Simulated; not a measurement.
**GaCl (SMILES [Cl][Ga]): levels of theory compared**

Wanted: a comparison of 5 runs (HF/STO-3G, UHF/STO-3G, CAM-B3LYP/STO-3G, UPBE/STO-3G, UMP2/STO-3G) of GaCl. 

The calculation is run with an electronic-structure code.

## 1. The structure to begin with

GaCl: 2 atoms, total charge 0, spin state singlet. As SMILES, `[Cl][Ga]`. The Ga2–Cl1 distance was set to 2.711 Å, away from the relaxed value.

Bond lengths: Cl1–Ga2 2.711 Å.

## 2. The energy at HF/STO-3G (run 1)

job.yaml reads:

```yaml
basis:
  gaussian:
    orbitals: STO-3G
crystal:
  periodic: [false, false, false]
  atoms:
    - {symbol: Cl, position_ang: [0.000000, 0.000000, -0.542100]}
    - {symbol: Ga, position_ang: [0.000000, 0.000000, 2.168600]}
hamiltonian:
  xc: hf
accuracy: high
```

Started as:

```console
dft run job.yaml --threads 1 --pin off --max-ram 2610MiB --events-out events.jsonl --progress --plain --runs-dir runs
```

Log:

```text
Warning: RAYON_NUM_THREADS=1 ignored (pool sized by the plan → 1); use --threads N
Functional definition: HF
  name "HF"
  exchange = exact_x
  correlation = 0
354 factors; integrals over basis functions are off by at most 6.0e-9 eV
mean field evaluation 1: about -64092.2063 eV, gradient 1.0e1 eV
mean field evaluation 2: about -64092.2378 eV, gradient 1.0e1 eV
mean field evaluation 4: about -64093.7238 eV, gradient 1.1e0 eV
mean field evaluation 8: about -64093.8232 eV, gradient 3.5e-1 eV
mean field evaluation 16: about -64093.7957 eV, gradient 7.3e0 eV
mean field evaluation 32: about -64094.1462 eV, gradient 1.3e-1 eV
mean field evaluation 64: about -64094.1224 eV, gradient 2.5e-3 eV
mean field evaluation 96: about -64094.1546 eV, gradient 2.4e-2 eV
mean field evaluation 128: about -64094.1227 eV, gradient 9.4e-2 eV
mean field evaluation 160: about -64092.2063 eV, gradient 1.0e1 eV
mean field evaluation 192: about -64094.0998 eV, gradient 1.6e0 eV
mean field evaluation 224: about -64094.1621 eV, gradient 2.4e-1 eV
mean field -64094.16679885 eV, -2355.4171852713 hartree, gradient 7.8e-8 eV, S^2 0.000000; 8 other end points of the search recorded, 0 dependent functions left out
reference -64094.16679885 eV, -2355.4171852713 hartree; 24, 24 occupied and 3, 3 virtual orbitals, 354 factors
Total energy: -64094.16679885 eV, -2355.4171852713 hartree
```

Run time: 0.76 s. Hardware: 1 thread of Arm Neoverse V1, shared host.

## 3. The energy at UHF/STO-3G (run 2)

input.yaml reads:

```yaml
basis:
  gaussian:
    orbitals: STO-3G
crystal:
  periodic: [false, false, false]
  atoms:
    - {symbol: Cl, position_ang: [0.000000, 0.000000, -0.542100]}
    - {symbol: Ga, position_ang: [0.000000, 0.000000, 2.168600]}
magnetization:
  spin_polarized: true
hamiltonian:
  xc: hf
accuracy: high
```

Started as:

```console
dft run input.yaml --threads 1 --pin off --max-ram 2610MiB --events-out events.jsonl --progress --plain --runs-dir runs
```

Log, shortened:

```text
Warning: RAYON_NUM_THREADS=1 ignored (pool sized by the plan → 1); use --threads N
[... 2 set-up lines as earlier in the session ...]
[...]
354 factors; integrals over basis functions are off by at most 6.0e-9 eV
[...]
mean field -64097.78132963 eV, -2355.5500168272 hartree, gradient 1.2e-8 eV, S^2 1.061441; 14 other end points of the search recorded, 0 dependent functions left out
reference -64097.78132963 eV, -2355.5500168272 hartree; 24, 24 occupied and 3, 3 virtual orbitals, 354 factors
Total energy: -64097.78132963 eV, -2355.5500168272 hartree
```

Run time: 2.1 s. Hardware: 1 thread of Arm Neoverse V1, shared host.

Runs 3 to 4 aren't shown in full; the table further down has their settings and results.

## 4. A single-point energy at UMP2/STO-3G (run 5)

molecule.yaml reads:

```yaml
crystal:
  periodic: [false, false, false]
  atoms:
    - symbol: Cl
      position_ang: [0.000000, 0.000000, -0.542100]
    - symbol: Ga
      position_ang: [0.000000, 0.000000, 2.168600]
basis:
  gaussian:
    orbitals: STO-3G
magnetization:
  spin_polarized: true
correlation:
  method: mp2
  frozen_orbitals: {Cl: 5, Ga: 9}
accuracy: high
```

Started as:

```console
dft run molecule.yaml --threads 1 --pin off --max-ram 2610MiB --events-out events.jsonl --progress --plain --runs-dir runs
```

Log, shortened:

```text
Warning: RAYON_NUM_THREADS=1 ignored (pool sized by the plan → 1); use --threads N
[... 2 set-up lines as earlier in the session ...]
[...]
354 factors; integrals over basis functions are off by at most 6.0e-9 eV
[...]
mean field -64097.78132963 eV, -2355.5500168272 hartree, gradient 1.2e-8 eV, S^2 1.061441; 17 other end points of the search recorded, 0 dependent functions left out
14 core orbitals not correlated: weight in the atoms' cores, before any rotation towards them, 0.999 or more for the frozen orbitals, at most 0.000 for the correlated occupied ones
reference -64097.78132963 eV, -2355.5500168272 hartree; 10, 10 occupied and 3, 3 virtual orbitals, 354 factors
second order -0.67595463 eV of doubles, -0.00000000 eV of singles
Total energy: -64098.45728426 eV, -2355.5748577019 hartree
```

Run time: 2.3 s. Hardware: 1 thread of Arm Neoverse V1, shared host.

## 5. Overview of the runs

```tsv
run	level	frozen core orbitals	energy (Eh)	wall time
1	HF/STO-3G	–	-2355.417185	0.76 s
2	UHF/STO-3G	–	-2355.550017	2.1 s
3	CAM-B3LYP/STO-3G	–	-2357.360393	12 s
4	UPBE/STO-3G	–	-2356.817393	52 s
5	UMP2/STO-3G	14	-2355.574858	2.3 s
```

## 6. Summary of results

```
                                           quantity           value
                                run 5: total energy  -2355.57486 Eh
run 5: correlation energy (14 core orbitals frozen)       -24.8 mEh
           run 5: ⟨S²⟩ of the reference determinant           1.061
```

What this shows: Totals of different functionals can't be ranked against each other. In runs 1, 2, 3, 4, 5 the basis is minimal, so dipoles, gaps and forces are rough. Spin contamination of the reference: run 2 ⟨S²⟩ = 1.06, run 5 ⟨S²⟩ = 1.06, run 4 ⟨S²⟩ = 0.79. Values this far off mean a mixture of spin states, so those rows aren't the state named. All runs together took 69 s, the longest 52 s.
